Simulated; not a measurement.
# ReRu3: a trial structure relaxed, part 2 of 2

Aim: relax ReRu3 from this start, Cu3Au (L1_2) type (Pm-3m, No. 221), and see where it ends.

DFT PBE, scalar-relativistic, plane waves, PAW. Earlier steps stand in the parts before.

## (4) The relaxation

The input, input.yaml:

```yaml
crystal:
  lattice:
    - [3.8293579791, 0.0, 0.0]
    - [0.0, 3.8293579791, 0.0]
    - [0.0, 0.0, 3.8293579791]
  atoms:
    - { symbol: Re, position: [0.0, 0.0, 0.0] }
    - { symbol: Ru, position: [0.0, 0.5, 0.5] }
    - { symbol: Ru, position: [0.5, 0.0, 0.5] }
    - { symbol: Ru, position: [0.5, 0.5, 0.0] }
basis:
  ecutwfc: 420
kpoints:
  mp_grid: { grid: [12, 12, 12] }
hamiltonian:
  xc: pbe
scf:
  occupations: { method: gaussian, width: 0.1 }
output:
  forces: true
  stress: true
  eigenvalues: true
relax:
  adjacent_minimum: "off"
  f_tol: 0.01
  max_steps: 80
  cell: { stress_tol: 0.05 }
```

Run with:

```
$ dft run input.yaml --threads 1 --pin off --max-ram 2560MiB --backend cpu --events-out ev --progress --plain --runs-dir out
```

The program printed:

```text
Warning: RAYON_NUM_THREADS=1 ignored (pool sized by the plan → 1); use --threads N
Engine: dft, aarch64-unknown-linux-gnu
Pseudopotentials: kind: paw
Pseudopotential: Re, paw, valence charge 15, recommended cutoff 420 eV (normal), Re.paw
Pseudopotential: Ru, paw, valence charge 16, recommended cutoff 420 eV (normal), Ru.paw
Functional definition: PBE
  parameter kappa = 0.804
  parameter beta = 0.06672455060314922
  exchange = pbe_x(kappa = kappa, mu = beta*pi^2/3)
  correlation = pbe_c(beta = beta)
Crystal: 4 atoms, lattice volume = 56.154 Å³
Basis set: ecut = 420 eV, 1045 PW (Γ), exchange–correlation on 54×54×54 points (8 copies of the dense FFT grid, shifted against one another)
Bands: 38, of which v1, the nominal top of the filled ones, is band 32 counted from 1 (31 counted from 0)
Symmetry: 48 space group operations
Space group: Pm-3m (ITA 221), of the structure as read, at distance tolerance 3.8e-5 Å
k-points: 84 of 1728
Non-local potential: Re, projectors of the file, l = 0: 3, l = 1: 2, l = 2: 2, l = 3: 1
Non-local potential: Ru, projectors of the file, l = 0: 3, l = 1: 2, l = 2: 2, l = 3: 1
PAW form: soft (Blöchl's): semilocal exchange-correlation on the pseudo side does not see the compensation charge
PAW one-centre angular grid: Re, 590 points (default); XC on 64 Gauss nodes
PAW one-centre angular grid: Ru, 590 points (default); XC on 64 Gauss nodes
Initial density: superposition of atomic densities (neutral atoms: chi_scale 0, normalization atom), corrected by the library's trained network
Initial wavefunctions: pseudopotential atomic-orbital guess
Functional: x = pbe(κ = 0.804, μ = 0.2195149727645171), c = pbe(β = 0.06672455060314922)
SCF iter   1: F=—  HF=-28503.982887 eV  |F-HF|=—  |Δ(HF+E_count)|=         —  Δρ=1.31e-2  dr2=1.89e-1  ethr=1.77e-3  ⟨swp⟩=5.0  Hψ=10146  notcnv=0
preconditioner: auto → Kerker (q_TF=auto, 2.781 Å⁻¹)  [metal: Δε(μ)=0.017 eV  Ē_g=4.865 eV  σ=0.100 eV  W_gap=0.09  n_scr=18 (ndim 8)  ℏωp=27.6 eV  f_vac=0.000  D(μ)=3.56/eV (n_scr^D=32)]
SCF iter   2: F=—  HF=-28503.975363 eV  |F-HF|=—  |Δ(HF+E_count)|=   7.52e-3  Δρ=6.80e-3  dr2=5.15e-2  ethr=3.01e-4  ⟨swp⟩=1.0  Hψ=3864  notcnv=0
SCF iter   3: F=—  HF=-28503.971942 eV  |F-HF|=—  |Δ(HF+E_count)|=   3.42e-3  Δρ=7.78e-4  dr2=3.21e-4  ethr=8.17e-5  ⟨swp⟩=1.3  Hψ=3165  notcnv=0
SCF iter   4: F=—  HF=-28503.971906 eV  |F-HF|=—  |Δ(HF+E_count)|=   3.62e-5  Δρ=1.61e-4  dr2=2.17e-5  ethr=5.09e-7  ⟨swp⟩=2.2  Hψ=5500  notcnv=0
SCF iter   5: F=—  HF=-28503.971886 eV  |F-HF|=—  |Δ(HF+E_count)|=   1.95e-5  Δρ=4.07e-5  dr2=6.58e-7  ethr=3.44e-8  ⟨swp⟩=2.3  Hψ=5002  notcnv=0
SCF iter   6: F=-28503.971886 eV  HF=-28503.971886 eV  |F-HF|=2.11e-8  |Δ(HF+E_count)|=   1.28e-7  Δρ=7.58e-6  dr2=3.73e-8  ethr=1.59e-10  ⟨swp⟩=6.9  Hψ=13323  notcnv=0
SCF 1 converged in 6 iterations: F = -28503.971886 eV  dr2 = 3.73e-8
relax step   1: F+E_penalty+E_count = -28503.97188631 eV  Δ(F+E_penalty+E_count) = +0.000e0 eV  max|allowed force component| = 2.756e-28 eV/Å  Δτ_max = 0.0000 Å  P = +1.037 GPa  Ω = 56.154 Å³  (6 SCF iters, dr2 threshold 1.00e-7 eV, accepted)
Crystal: 4 atoms, lattice volume = 56.599 Å³
Basis set: ecut = 420 eV, 1141 PW (Γ), exchange–correlation on 54×54×54 points (8 copies of the dense FFT grid, shifted against one another)
Initial density: handed on by an earlier stage of this run
Initial wavefunctions: those handed on with the density
iter 1 solved again at ethr=5.95e-6 eV; its pass at ethr=3.10e-3 eV (dr2=3.75e-3 eV) is discarded
SCF iter   1: F=—  HF=-28503.971242 eV  |F-HF|=—  |Δ(HF+E_count)|=         —  Δρ=1.75e-3  dr2=3.77e-3  ethr=5.95e-6  ⟨swp⟩=2.9  Hψ=12870  notcnv=0
preconditioner: auto → Kerker (q_TF=auto, 2.777 Å⁻¹)  [metal: Δε(μ)=0.025 eV  Ē_g=4.802 eV  σ=0.100 eV  W_gap=0.14  n_scr=18 (ndim 8)  ℏωp=27.5 eV  f_vac=0.000  D(μ)=3.82/eV (n_scr^D=32)]
SCF iter   2: F=—  HF=-28503.971016 eV  |F-HF|=—  |Δ(HF+E_count)|=   2.26e-4  Δρ=8.69e-4  dr2=9.74e-4  ethr=5.95e-6  ⟨swp⟩=1.0  Hψ=3192  notcnv=0
SCF iter   3: F=—  HF=-28503.970938 eV  |F-HF|=—  |Δ(HF+E_count)|=   7.72e-5  Δρ=1.17e-4  dr2=7.66e-6  ethr=1.55e-6  ⟨swp⟩=1.1  Hψ=3199  notcnv=0
SCF iter   4: F=—  HF=-28503.970924 eV  |F-HF|=—  |Δ(HF+E_count)|=   1.49e-5  Δρ=1.71e-5  dr2=1.58e-7  ethr=1.22e-8  ⟨swp⟩=2.0  Hψ=3804  notcnv=0
iter 5 did not close the SCF: its close was put off for the readings that it lacked (scf_convergence_deferred on its scf_iter line)
SCF iter   5: F=-28503.970924 eV  HF=-28503.970924 eV  |F-HF|=2.94e-9  |Δ(HF+E_count)|=   1.28e-8  Δρ=3.09e-6  dr2=5.86e-9  ethr=2.50e-10  ⟨swp⟩=2.3  Hψ=5584  notcnv=0
SCF iter   6: F=-28503.970924 eV  HF=-28503.970924 eV  |F-HF|=1.86e-10  |Δ(HF+E_count)|=  5.38e-10  Δρ=6.98e-7  dr2=3.17e-10  ethr=9.30e-12  ⟨swp⟩=1.5  Hψ=7918  notcnv=0
SCF 2 converged in 6 iterations: F = -28503.970924 eV  dr2 = 3.17e-10
relax step   2: F+E_penalty+E_count = -28503.97092356 eV  Δ(F+E_penalty+E_count) = +9.627e-4 eV  max|allowed force component| = 6.311e-30 eV/Å  Δτ_max = 0.0000 Å  P = -1.518 GPa  Ω = 56.599 Å³  energy of the carried Pulay correction = -2.676e-4 eV  (6 SCF iters, dr2 threshold 4.00e-7 eV, rejected (line search))
Crystal: 4 atoms, lattice volume = 56.334 Å³
iter 1 solved again at ethr=2.12e-6 eV; its pass at ethr=3.10e-3 eV (dr2=1.33e-3 eV) is discarded
SCF iter   1: F=—  HF=-28503.972475 eV  |F-HF|=—  |Δ(HF+E_count)|=         —  Δρ=1.04e-3  dr2=1.31e-3  ethr=2.12e-6  ⟨swp⟩=2.8  Hψ=12656  notcnv=0
preconditioner: auto → Kerker (q_TF=auto, 2.780 Å⁻¹)  [metal: Δε(μ)=0.017 eV  Ē_g=4.832 eV  σ=0.100 eV  W_gap=0.10  n_scr=18 (ndim 8)  ℏωp=27.5 eV  f_vac=0.000  D(μ)=3.88/eV (n_scr^D=32)]
SCF iter   2: F=—  HF=-28503.972394 eV  |F-HF|=—  |Δ(HF+E_count)|=   8.03e-5  Δρ=5.17e-4  dr2=3.41e-4  ethr=2.08e-6  ⟨swp⟩=1.0  Hψ=3192  notcnv=0
SCF iter   3: F=—  HF=-28503.972369 eV  |F-HF|=—  |Δ(HF+E_count)|=   2.58e-5  Δρ=6.96e-5  dr2=2.79e-6  ethr=5.41e-7  ⟨swp⟩=1.1  Hψ=3199  notcnv=0
SCF iter   4: F=—  HF=-28503.972354 eV  |F-HF|=—  |Δ(HF+E_count)|=   1.51e-5  Δρ=9.84e-6  dr2=4.67e-8  ethr=4.43e-9  ⟨swp⟩=2.0  Hψ=3762  notcnv=0
SCF iter   5: F=—  HF=-28503.972354 eV  |F-HF|=—  |Δ(HF+E_count)|=   4.37e-9  Δρ=1.72e-6  dr2=2.10e-9  ethr=7.41e-11  ⟨swp⟩=2.2  Hψ=5616  notcnv=0
SCF iter   6: F=—  HF=-28503.972354 eV  |F-HF|=—  |Δ(HF+E_count)|=  1.89e-10  Δρ=4.22e-7  dr2=9.70e-11  ethr=3.34e-12  ⟨swp⟩=2.1  Hψ=3961  notcnv=0
SCF iter   7: F=-28503.972354 eV  HF=-28503.972354 eV  |F-HF|=0.00e0  |Δ(HF+E_count)|=  2.18e-11  Δρ=7.65e-8  dr2=3.58e-12  ethr=1.00e-12  ⟨swp⟩=4.0  Hψ=11363  notcnv=0
SCF 3 converged in 7 iterations: F = -28503.972354 eV  dr2 = 3.58e-12
relax step   3: F+E_penalty+E_count = -28503.97235351 eV  Δ(F+E_penalty+E_count) = -4.672e-4 eV  max|allowed force component| = 2.064e-29 eV/Å  Δτ_max = 0.0000 Å  P = -0.009 GPa  Ω = 56.334 Å³  energy of the carried Pulay correction = -1.084e-4 eV  (7 SCF iters, accepted)
Initial wavefunctions: pseudopotential atomic-orbital guess (no wavefunctions were taken with the density)
iter 1 solved again at ethr=9.78e-8 eV; its pass at ethr=3.10e-3 eV (dr2=6.16e-5 eV) is discarded
SCF iter   1: F=—  HF=-28503.972465 eV  |F-HF|=—  |Δ(HF+E_count)|=         —  Δρ=2.88e-5  dr2=1.71e-8  ethr=9.78e-8  ⟨swp⟩=3.0  Hψ=19507  notcnv=0
eigensolver tolerance schedule: the retry pair's looser diagonalisation over-reported the residual by 3595.00 of it (diagonalisation noise at 0.13 of the residual, at the tolerance the schedule requests for it); recorded, not acted on — ethr = c·dr2/N_el stays at c = 1.0e-1
preconditioner: auto → Kerker (q_TF=auto, 2.780 Å⁻¹)  [metal: Δε(μ)=0.023 eV  Ē_g=4.832 eV  σ=0.100 eV  W_gap=0.13  n_scr=18 (ndim 8)  ℏωp=27.5 eV  f_vac=0.000  D(μ)=3.85/eV (n_scr^D=32)]
SCF iter   2: F=—  HF=-28503.972451 eV  |F-HF|=—  |Δ(HF+E_count)|=   1.40e-5  Δρ=1.47e-5  dr2=4.30e-9  ethr=2.72e-11  ⟨swp⟩=2.8  Hψ=6295  notcnv=0
SCF iter   3: F=—  HF=-28503.972451 eV  |F-HF|=—  |Δ(HF+E_count)|=   1.81e-7  Δρ=7.42e-7  dr2=4.13e-11  ethr=6.83e-12  ⟨swp⟩=3.0  Hψ=5782  notcnv=0
iter 4 did not close the SCF: its close was put off for the readings that it lacked (scf_convergence_deferred on its scf_iter line)
SCF iter   4: F=-28503.972451 eV  HF=-28503.972451 eV  |F-HF|=7.28e-12  |Δ(HF+E_count)|=  3.20e-10  Δρ=1.88e-7  dr2=8.36e-12  ethr=1.00e-12  ⟨swp⟩=1.0  Hψ=3192  notcnv=0
iter 5 did not close the SCF: its close was put off for the readings that it lacked (scf_convergence_deferred on its scf_iter line)
SCF iter   5: F=-28503.972451 eV  HF=-28503.972451 eV  |F-HF|=1.46e-11  |Δ(HF+E_count)|=  1.09e-11  Δρ=1.63e-8  dr2=8.28e-14  ethr=1.00e-12  ⟨swp⟩=1.0  Hψ=3192  notcnv=0
iter 6 did not close the SCF: its close was put off for the readings that it lacked (scf_convergence_deferred on its scf_iter line)
SCF iter   6: F=-28503.972451 eV  HF=-28503.972451 eV  |F-HF|=0.00e0  |Δ(HF+E_count)|=  3.64e-12  Δρ=3.01e-9  dr2=3.75e-15  ethr=1.00e-12  ⟨swp⟩=1.0  Hψ=3192  notcnv=0
iter 7 did not close the SCF: its close was put off for the readings that it lacked (scf_convergence_deferred on its scf_iter line)
SCF iter   7: F=-28503.972451 eV  HF=-28503.972451 eV  |F-HF|=0.00e0  |Δ(HF+E_count)|=  1.09e-11  Δρ=9.64e-10  dr2=4.62e-16  ethr=1.00e-12  ⟨swp⟩=1.0  Hψ=3192  notcnv=0
SCF iter   8: F=-28503.972451 eV  HF=-28503.972451 eV  |F-HF|=0.00e0  |Δ(HF+E_count)|=  7.28e-12  Δρ=3.34e-10  dr2=3.75e-17  ethr=1.00e-12  ⟨swp⟩=1.7  Hψ=6843  notcnv=0
SCF 4 converged in 8 iterations: F = -28503.972451 eV  dr2 = 3.75e-17
relax step   4: F+E_penalty+E_count = -28503.97245110 eV  Δ(F+E_penalty+E_count) = -9.759e-5 eV  max|allowed force component| = 1.085e-29 eV/Å  Δτ_max = 0.0000 Å  P = -0.010 GPa  Ω = 56.334 Å³  stress off target by 1.05e-2 GPa  SCF on the basis re-selected at this cell (its energy is not comparable with the rows above)  (8 SCF iters)
basis re-selected at this cell: Δ(F+E_penalty+E_count) = -9.759e-5 eV, ΔP = -0.001 GPa vs the last step (what re-selecting the basis moved, of the pressure what is left beyond the Pulay correction that the steps carried, after the strain that the cell walked since its last selection, with what the two solves' SCF thresholds leave and, on support functions, any second-order correction that the steps lacked; it is no measure of the basis error at this ecutwfc). This SCF's stress stands 1.05e-2 GPa from its target on what of the cell is left free (relax.cell.stress_tol is 5.00e-2 GPa) and its largest allowed force component is 1.08e-29 eV/Å (relax.f_tol is 1.00e-2 eV/Å): within both
SCF converged after 8 iterations
Free energy (F): -28503.972451 eV
Harris-Foulkes:  -28503.972451 eV  (|F-HF|=0.00e0)
Internal energy: -28503.953209 eV  (E = F + TS)
E sigma→0 (E₀):  -28503.962830 eV
Entropy (-TS):   -0.019242 eV (-4.810 meV/atom)
Fermi energy:    23.278085 eV
--- Per-component energies (eV) ---
  E_band       = -254.502008
  E_kinetic    = 2081.110520
  E_local      = -4614.313963  (includes V_loc(G=0)·N_el)
  E_nonlocal   = 1077.805365
  E_hartree    = 1515.072437
  E_xc         = -975.079646
  E_vxc        = -1021.085545  (∫ρ·V_xc dr)
  E_paw        = -19041.001309  (= ΣΔE_a)
  E_vpaw       = -808.162654  (= ΣTr[D̂ρ^β])
  E_aug_tail   = -0.000605  (compensation charges beyond the density's cutoff)
  E_ewald      = -8547.546007
  E_smearing   = -0.019242  (= −TS)
  E_closure    = 0.000000  (closes the sum)
  Σ components = -28503.972451   (vs F -28503.972451, Δ=0.00e0)
--- Forces (eV/Å), atoms counted from 1 ---
  atom   1  Re     0.00000000     0.00000000     0.00000000
  atom   2  Ru     0.00000000    -0.00000000     0.00000000
  atom   3  Ru     0.00000000     0.00000000     0.00000000
  atom   4  Ru    -0.00000000    -0.00000000     0.00000000
  max |Σ_I F_I| component: 1.50e-29 eV/Å
--- Stress (GPa, compression-positive) ---
       -0.010483       0.000000      -0.000000
        0.000000      -0.010483       0.000000
       -0.000000       0.000000      -0.010483
  P = ⅓ Tr σ = -0.0105 GPa (-0.105 kbar)
--- Band table (eV; the first three rows and the last of 84) ---
  k-point 0: bands = ["-57.1340", "-49.6250", "-49.4701", "-49.4701", "-19.9755", "-19.9755", "-19.9755", "-19.4850", "-19.4850", "-19.4850", "-19.3016", "-19.3016", "-19.3016", "-18.7911", "-18.7911", "-18.7911", "14.7027", "16.7748", "16.7748", "17.0667", "17.4101", "17.4101", "17.4101", "20.8192", "20.8192", "20.8192", "23.3020", "23.3020", "24.8072", "25.3802", "25.3802", "25.3802", "25.6945", "25.6945", "26.5667", "26.5667", "26.5667", "26.5837"]
  k-point 1: bands = ["-57.1340", "-49.6227", "-49.4725", "-49.4701", "-19.9662", "-19.9662", "-19.9611", "-19.4873", "-19.4873", "-19.4859", "-19.3063", "-19.3042", "-19.3042", "-18.8045", "-18.7964", "-18.7964", "14.8028", "16.8419", "16.8496", "17.1341", "17.4546", "17.4820", "17.4820", "20.7398", "20.8743", "20.8743", "23.2147", "23.3273", "24.7138", "24.8113", "24.8113", "25.3805", "25.5457", "25.6145", "25.9223", "25.9223", "26.2380", "26.5645"]
  k-point 2: bands = ["-57.1339", "-49.6161", "-49.4794", "-49.4700", "-19.9393", "-19.9393", "-19.9192", "-19.4972", "-19.4972", "-19.4883", "-19.3215", "-19.3093", "-19.3093", "-18.8420", "-18.8112", "-18.8112", "15.0955", "17.0295", "17.0659", "17.3325", "17.5869", "17.6965", "17.6965", "20.5138", "21.0381", "21.0381", "22.9665", "23.3999", "23.7620", "23.7620", "24.4224", "25.0799", "25.3814", "25.4121", "25.4121", "25.4127", "25.4177", "26.5591"]
  k-point 83: bands = ["-57.1326", "-49.5213", "-49.5213", "-49.5213", "-20.0511", "-20.0303", "-20.0303", "-20.0303", "-19.2667", "-19.2667", "-19.2667", "-19.2275", "-19.2275", "-18.7858", "-18.7858", "-18.7858", "16.6526", "17.1927", "17.1927", "17.1927", "20.5960", "20.5960", "20.5960", "20.7348", "20.7348", "20.7348", "20.7555", "20.7555", "23.9325", "23.9325", "23.9325", "24.1907", "24.8734", "24.8734", "24.8734", "25.7169", "25.7169", "25.7169"]
--- Relaxed structure (3 steps of the walk, 2 accepted, 1 SCFs on fresh bases) ---
  F+E_penalty+E_count = -28503.97245110 eV   max|allowed force component| = 1.085e-29 eV/Å   (the final SCF, on the basis selected at the relaxed cell)
  cell:  # Å, volume = 56.3336 Å³
    - [3.8334442042479755, -3.009265538105056e-35, 1.6049416203226965e-35]
    - [-3.41050094318573e-35, 3.8334442042479755, 0.0]
    - [1.6049416203226965e-35, -1.6049416203226965e-35, 3.8334442042479755]
  atoms:
    - { symbol: Re, position: [-2.3716725520924485e-46, -2.3823933220416353e-48, 4.764786644083272e-48] }
    - { symbol: Ru, position: [1.0601855318169456e-47, 0.5, 0.5] }
    - { symbol: Ru, position: [0.5, 1.0959003502555525e-47, 0.5] }
    - { symbol: Ru, position: [0.5, 0.5, 1.620029509904632e-47] }
```

Run time: 34 s. Hardware: 1 thread of Arm Neoverse V2, shared host; peak memory 0.42 GiB.

Step by step:

```csv
step,energy from step 1 (eV/cell),largest force component (eV/Å),pressure (GPa),volume (Å³)
1,0.0000,0.0000,1.04,56.15
2,0.0010,0.0000,-1.52,56.60
3,-0.0005,0.0000,-0.01,56.33
4,-0.0006,0.0000,-0.01,56.33
```

Step 1 is the start. Step 4 repeats the geometry before it on a plane-wave basis chosen anew for that cell, so its energy need not be comparable with the rows above. Step 2 was tried and not accepted.

|  | before | after | change |
| --- | --- | --- | --- |
| a (Å) | 3.829 | 3.833 | +0.1 % |
| b (Å) | 3.829 | 3.833 | +0.1 % |
| c (Å) | 3.829 | 3.833 | +0.1 % |
| volume (Å³/atom) | 14.04 | 14.08 | +0.3 % |
| shortest distance (Å) | 2.708 | 2.711 | +0.1 % |
| space group (0.01 Å) | Pm-3m | Pm-3m | same |

Forces and stress were held to the start's 48 operations: a distortion of lower symmetry was not tested.

## (5) Changed: basis.precision f64, hubbard.sites [{species: Ru, l: d, u_eff: 1.0}], hubbard.double_counting fll, eigensolver.kind davidson

The input, input.yaml:

```yaml
crystal:
  lattice:
    - [3.8334442042, 0.0, 0.0]
    - [0.0, 3.8334442042, 0.0]
    - [0.0, 0.0, 3.8334442042]
  atoms:
    - { symbol: Re, position: [0.0, 0.0, 0.0] }
    - { symbol: Ru, position: [0.0, 0.5, 0.5] }
    - { symbol: Ru, position: [0.5, 0.0, 0.5] }
    - { symbol: Ru, position: [0.5, 0.5, 0.0] }
basis:
  ecutwfc: 420
  precision: f64
kpoints:
  mp_grid: { grid: [12, 12, 12] }
hamiltonian:
  xc: pbe
  hubbard: { sites: [{ species: Ru, l: d, u_eff: 1.0 }], double_counting: fll }
scf:
  occupations: { method: gaussian, width: 0.1 }
  eigensolver: { kind: davidson }
output:
  forces: true
  eigenvalues: true
  stress: true
```

Run with:

```
$ dft run input.yaml --threads 1 --pin off --max-ram 2560MiB --backend cpu --events-out ev --progress --plain --runs-dir out
```

The program printed (excerpt; [...] marks lines left out):

```text
Warning: RAYON_NUM_THREADS=1 ignored (pool sized by the plan → 1); use --threads N
Re: projections on atomic orbitals take those of the free atom [Kr 4d10 4f14] 5s2 5p6 5d5 6s2, of charge +0.00 (hamiltonian.pseudopotentials.projection_atoms); the dataset's partial waves leave at most 7.1e-5 of an orbital's norm unspanned inside its sphere
Ru: projections on atomic orbitals take those of the free atom [Ar 3d10] 4s2 4p6 4d7 5s1, of charge +0.00 (hamiltonian.pseudopotentials.projection_atoms); the dataset's partial waves leave at most 8.1e-6 of an orbital's norm unspanned inside its sphere
[...]
[... 4 set-up lines as earlier in the session ...]
[...]
the search or the solves at the SCF's close seem to have found levels that the self-consistency loop had missed (the run counts 1). By its estimate they hold under 1e-12 electrons; where the run keeps them, the occupations were computed again with them
[...]
SCF converged after 10 iterations
Free energy (F): -28500.966945 eV
[...]
E sigma→0 (E₀):  -28500.957237 eV
Entropy (-TS):   -0.019415 eV (-4.854 meV/atom)
Fermi energy:    23.146914 eV
[...]
--- Forces (eV/Å), atoms counted from 1 ---
  atom   1  Re     0.00000000    -0.00000000     0.00000000
  atom   2  Ru     0.00000000     0.00000000     0.00000000
  atom   3  Ru     0.00000000    -0.00000000     0.00000000
  atom   4  Ru     0.00000000    -0.00000000     0.00000000
[...]
--- Stress (GPa, compression-positive) ---
       -0.535339      -0.000000       0.000000
        0.000000      -0.535339       0.000000
        0.000000       0.000000      -0.535339
  P = ⅓ Tr σ = -0.5353 GPa (-5.353 kbar)
--- Band table (eV; the first three rows and the last of 84) ---
[...]
Occupation matrices written to <dir>
```

It took 19 s on 1 thread of Arm Neoverse V2, shared host; peak memory 0.5 GiB.

| run | ending | energy change | pressure (GPa) | gap (eV) | force (eV/Å) | cycles | time |
| --- | --- | --- | --- | --- | --- | --- | --- |
| step 4 | converged | 0 | 0.0 | 0.00 | 0.00 | - | 34 s |
| variant | converged | +751.4 meV/atom (U changed: no physical gain or loss) | -0.5 | 0.00 | 0.00 | 10 | 19 s |

Changing the arithmetic precision, Hubbard U and solver moves the energy by +751.4 meV/atom, and the pressure goes from 0.0 to -0.5 GPa. The U term adds an energy of its own, so the shift says nothing about which run is better.

## (6) Results

What follows sums up all 2 parts. Changes of volume or cell count from the first structure of part 1.

Formation energies count from the elements, computed with the same settings in runs not shown here.

```
                          quantity                                                                      value
                              cell  a = 3.833 Å, b = 3.833 Å, c = 3.833 Å, α = 90.00°, β = 90.00°, γ = 90.00°
                       space group                                                            Pm-3m (No. 221)
                            volume                                                              14.08 Å³/atom
                   gap on the mesh                                                               none (metal)
formation energy from the elements                                                             +0.046 eV/atom
```

What this shows: The space group stayed Pm-3m, and from the first guess the volume went from 13.69 to 14.08 Å³/atom. The formation energy of +0.05 eV/atom is positive, so the elements lie lower than this structure; another structure of the compound can lie lower. Spin-orbit coupling is left out for Re.
